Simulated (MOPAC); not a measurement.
# MNDO (COSMO toluene) run of CH10GeN2Si (SMILES C[NH][GeH]([NH2])[SiH3])

What is the vertical singlet–triplet gap of CH10GeN2Si at MNDO (COSMO toluene)? 

The calculation is run with MOPAC 23.2.5.

9 further runs of the same task are left out: 3 that didn't finish, 6 set aside as unsound or not needed.

**1. The molecule**

CH10GeN2Si has 15 atoms, charge 0, and is taken as a singlet. SMILES: `C[NH][GeH]([NH2])[SiH3]`. Geometry: a GFN2-xTB relaxation, a rough one for these elements and not checked as a minimum. This is one conformer, not always the lowest.

Bond lengths: C1–N2 1.451 Å, N2–Ge3 1.835 Å, Ge3–N4 1.830 Å, Ge3–Si5 2.338 Å, C1–H6 1.089 Å, C1–H7 1.098 Å, C1–H8 1.092 Å, N2–H9 1.012 Å, Ge3–H10 1.567 Å, N4–H11 1.010 Å, N4–H12 1.010 Å, Si5–H13 1.465 Å, Si5–H14 1.465 Å, Si5–H15 1.461 Å. Some angles: C1–N2–Ge3 122.7°, N2–Ge3–N4 102.9°, N2–Ge3–Si5 109.4°, N4–Ge3–Si5 108.9°, C1–N2–H9 109.7°, Ge3–N2–H9 114.0°, N2–C1–H6 108.6°, N2–C1–H7 113.5°, N2–C1–H8 109.9°, N2–Ge3–H10 108.7°.

**2. Energy and forces at MNDO (COSMO toluene)**

mol.sdf

```

     RDKit          3D

 15 14  0  0  0  0  0  0  0  0999 V2000
   -1.7222    0.6234    1.5280 C   0  0  0  0  0  0  0  0  0  0  0  0
   -0.4896    0.8264    0.7897 N   0  0  0  0  0  0  0  0  0  0  0  0
    0.0069   -0.2336   -0.6234 Ge  0  0  2  0  0  4  0  0  0  0  0  0
    0.1900   -1.8831    0.1471 N   0  0  0  0  0  0  0  0  0  0  0  0
    2.0889    0.4654   -1.4246 Si  0  0  0  0  0  4  0  0  0  0  0  0
   -1.8128   -0.4348    1.7677 H   0  0  0  0  0  0  0  0  0  0  0  0
   -2.6201    0.9261    0.9737 H   0  0  0  0  0  0  0  0  0  0  0  0
   -1.6909    1.1844    2.4648 H   0  0  0  0  0  0  0  0  0  0  0  0
   -0.3451    1.8153    0.6333 H   0  0  0  0  0  0  0  0  0  0  0  0
   -1.1789   -0.2975   -1.6459 H   0  0  0  0  0  0  0  0  0  0  0  0
   -0.5863   -2.2266    0.6943 H   0  0  0  0  0  0  0  0  0  0  0  0
    0.4937   -2.6325   -0.4575 H   0  0  0  0  0  0  0  0  0  0  0  0
    2.0334    1.8457   -1.9132 H   0  0  0  0  0  0  0  0  0  0  0  0
    2.5191   -0.3712   -2.5481 H   0  0  0  0  0  0  0  0  0  0  0  0
    3.1137    0.3929   -0.3859 H   0  0  0  0  0  0  0  0  0  0  0  0
  2  1  1  0
  3  2  1  0
  4  3  1  0
  5  3  1  0
  6  1  1  0
  7  1  1  0
  8  1  1  0
  9  2  1  0
  3 10  1  6
 11  4  1  0
 12  4  1  0
 13  5  1  0
 14  5  1  0
 15  5  1  0
M  END
$$$$
```

ch10gen2si.mop

```
MNDO DISP MULLIK ITRY=400 GRADIENTS CHARGE=0 EPS=2.37 1SCF PL AUX(PRECISION=6) THREADS=1


C  -1.72220 1  0.62340 1  1.52800 1
N  -0.48960 1  0.82640 1  0.78970 1
Ge  0.00690 1 -0.23360 1 -0.62340 1
N   0.19000 1 -1.88310 1  0.14710 1
Si  2.08890 1  0.46540 1 -1.42460 1
H  -1.81280 1 -0.43480 1  1.76770 1
H  -2.62010 1  0.92610 1  0.97370 1
H  -1.69090 1  1.18440 1  2.46480 1
H  -0.34510 1  1.81530 1  0.63330 1
H  -1.17890 1 -0.29750 1 -1.64590 1
H  -0.58630 1 -2.22660 1  0.69430 1
H   0.49370 1 -2.63250 1 -0.45750 1
H   2.03340 1  1.84570 1 -1.91320 1
H   2.51910 1 -0.37120 1 -2.54810 1
H   3.11370 1  0.39290 1 -0.38590 1
```

The run is started by

```bash
$ obabel mol.sdf -omop -xk "MNDO DISP MULLIK ITRY=400 GRADIENTS CHARGE=0 EPS=2.37 1SCF PL AUX(PRECISION=6) THREADS=1" -O ch10gen2si.mop
$ mopac ch10gen2si.mop
```

ch10gen2si.out, cut to the lines that bear on the results:

```text
MOPAC v23.2.5
MNDO CALCULATION RESULTS
[...]
           Empirical Formula: C H10 N2 Ge Si  =    15 atoms
      MOLECULAR POINT GROUP   :   C1
[...]
     SCF FIELD WAS ACHIEVED
[...]
                              SUM =         14.92994 KCAL/MOL = FINAL HEAT OF FORMATION
          VAN DER WAALS AREA      =        159.92 SQUARE ANGSTROMS
          TOTAL ENERGY            =       -851.52238 EV
          ELECTRONIC ENERGY       =      -2065.85816 EV
          CORE-CORE REPULSION     =       1214.33578 EV
          DIELECTRIC ENERGY       =         -0.19111 EV
          COSMO AREA              =        159.92 SQUARE ANGSTROMS
          COSMO VOLUME            =        158.42 CUBIC ANGSTROMS
          GRADIENT NORM           =        108.99234          =       28.14170 PER ATOM
          IONIZATION POTENTIAL    =          9.273905 EV
          HOMO LUMO ENERGIES (EV) =         -9.274  0.168
          NO. OF FILLED LEVELS    =         16
[...]
                             CARTESIAN COORDINATES
   1    C       -1.722200000     0.623400000     1.528000000
   2    N       -0.489600000     0.826400000     0.789700000
   3   Ge        0.006900000    -0.233600000    -0.623400000
   4    N        0.190000000    -1.883100000     0.147100000
   5   Si        2.088900000     0.465400000    -1.424600000
   6    H       -1.812800000    -0.434800000     1.767700000
   7    H       -2.620100000     0.926100000     0.973700000
   8    H       -1.690900000     1.184400000     2.464800000
   9    H       -0.345100000     1.815300000     0.633300000
  10    H       -1.178900000    -0.297500000    -1.645900000
  11    H       -0.586300000    -2.226600000     0.694300000
  12    H        0.493700000    -2.632500000    -0.457500000
  13    H        2.033400000     1.845700000    -1.913200000
[...]
              NET ATOMIC CHARGES AND DIPOLE CONTRIBUTIONS
  ATOM NO.   TYPE          CHARGE      No. of ELECS.   s-Pop       p-Pop
    1          C           0.191261        3.8087     1.20308     2.60566
    2          N          -0.700166        5.7002     1.60024     4.09992
    3         Ge           1.314490        2.6855     0.90595     1.77956
    4          N          -0.670805        5.6708     1.60289     4.06791
    5         Si           0.988836        3.0112     1.13223     1.87894
    6          H          -0.013052        1.0131     1.01305
    7          H          -0.041708        1.0417     1.04171
    8          H          -0.013201        1.0132     1.01320
    9          H           0.123078        0.8769     0.87692
   10          H          -0.401630        1.4016     1.40163
   11          H           0.118925        0.8811     0.88107
   12          H           0.116147        0.8839     0.88385
[...]
 DIPOLE           X         Y         Z       TOTAL
 POINT-CHG.    -0.215     0.227    -1.271     1.308
 HYBRID        -1.146    -0.159    -0.117     1.163
 SUM           -1.361     0.068    -1.387     1.945
[...]
 * JOB ENDED NORMALLY *
[...]
```

Run time: 0.04 s. Hardware: 1 thread of Arm Neoverse N1, shared host.

**3. The triplet**

mol.sdf is that of step 2.

calc.mop

```
MNDO EPS=2.37 1SCF GRADIENTS TRIPLET DISP PL MULLIK ITRY=400 UHF AUX(PRECISION=9) THREADS=1


C  -1.72220 1  0.62340 1  1.52800 1
N  -0.48960 1  0.82640 1  0.78970 1
Ge  0.00690 1 -0.23360 1 -0.62340 1
N   0.19000 1 -1.88310 1  0.14710 1
Si  2.08890 1  0.46540 1 -1.42460 1
H  -1.81280 1 -0.43480 1  1.76770 1
H  -2.62010 1  0.92610 1  0.97370 1
H  -1.69090 1  1.18440 1  2.46480 1
H  -0.34510 1  1.81530 1  0.63330 1
H  -1.17890 1 -0.29750 1 -1.64590 1
H  -0.58630 1 -2.22660 1  0.69430 1
H   0.49370 1 -2.63250 1 -0.45750 1
H   2.03340 1  1.84570 1 -1.91320 1
H   2.51910 1 -0.37120 1 -2.54810 1
H   3.11370 1  0.39290 1 -0.38590 1
```

The run is started by

```bash
$ obabel mol.sdf -omop -xk "MNDO EPS=2.37 1SCF GRADIENTS TRIPLET DISP PL MULLIK ITRY=400 UHF AUX(PRECISION=9) THREADS=1" -O calc.mop
$ mopac calc.mop
```

calc.out, cut to the lines that bear on the results:

```text
MOPAC v23.2.5
MNDO CALCULATION RESULTS
[...]
           Empirical Formula: C H10 N2 Ge Si  =    15 atoms
      MOLECULAR POINT GROUP   :   C1
[...]
     SCF FIELD WAS ACHIEVED
[...]
                              SUM =         69.27432 KCAL/MOL = FINAL HEAT OF FORMATION
          VAN DER WAALS AREA      =        159.92 SQUARE ANGSTROMS
          TOTAL ENERGY            =       -849.16578 EV
          ELECTRONIC ENERGY       =      -2063.50157 EV
          CORE-CORE REPULSION     =       1214.33578 EV
          DIELECTRIC ENERGY       =         -0.16354 EV
          COSMO AREA              =        159.92 SQUARE ANGSTROMS
          COSMO VOLUME            =        158.42 CUBIC ANGSTROMS
          GRADIENT NORM           =        157.51878          =       40.67117 PER ATOM
          IONIZATION POTENTIAL    =          7.376364 EV
          ALPHA SOMO LUMO (EV)    =         -7.376  1.543
[...]
              NET ATOMIC CHARGES AND DIPOLE CONTRIBUTIONS
  ATOM NO.   TYPE          CHARGE      No. of ELECS.   s-Pop       p-Pop
    1          C           0.191702        3.8083     1.20321     2.60508
    2          N          -0.697112        5.6971     1.59965     4.09746
    3         Ge           1.273112        2.7269     0.99784     1.72905
    4          N          -0.663110        5.6631     1.60051     4.06260
    5         Si           0.895513        3.1045     1.19173     1.91276
    6          H          -0.014173        1.0142     1.01417
    7          H          -0.041894        1.0419     1.04189
    8          H          -0.014841        1.0148     1.01484
    9          H           0.121577        0.8784     0.87842
   10          H          -0.393133        1.3931     1.39313
   11          H           0.118742        0.8813     0.88126
   12          H           0.114258        0.8857     0.88574
[...]
 DIPOLE           X         Y         Z       TOTAL
 POINT-CHG.     0.305     0.364    -1.545     1.616
 HYBRID        -1.011    -0.164     0.014     1.024
 SUM           -0.706     0.200    -1.531     1.697
[...]
                    (S**2)  =    2.003678
[...]
 * JOB ENDED NORMALLY *
[...]
```

It took 0.06 s on 1 thread of Arm Neoverse N1, shared host.

**4. Summary of results**

At MNDO (COSMO toluene):

| quantity | value |
| --- | --- |
| singlet: total energy | -31.29287 Eh |
| singlet: dipole moment | 1.94 D |
| singlet: HOMO energy | -9.27 eV |
| singlet: LUMO energy | 0.17 eV |
| singlet: HOMO–LUMO gap | 9.44 eV |
| singlet: heat of formation at this unrelaxed shape | 14.9 kcal/mol |
| singlet: largest force on an atom | 1.555 eV/Å |
| triplet: total energy | -31.20627 Eh |
| triplet: dipole moment | 1.70 D |
| triplet: HOMO energy (over α and β) | -7.38 eV |
| triplet: LUMO energy (over α and β) | -2.23 eV |
| triplet: heat of formation at this unrelaxed shape | 69.3 kcal/mol |
| triplet: ⟨S²⟩ | 2.004 |
| triplet: largest force on an atom | 4.799 eV/Å |
| vertical energy of the triplet above the singlet | 2.357 eV |

In words: At this shape the triplet lies 2.36 eV (54 kcal/mol) above the singlet. The largest force (singlet) is 1.56 eV/Å: the shape isn't a stationary point for this species at this level. Mulliken charges (singlet) run from -0.84 on N2 to +1.59 on Ge3. Mulliken charges (triplet) run from -0.84 on N2 to +1.55 on Ge3.
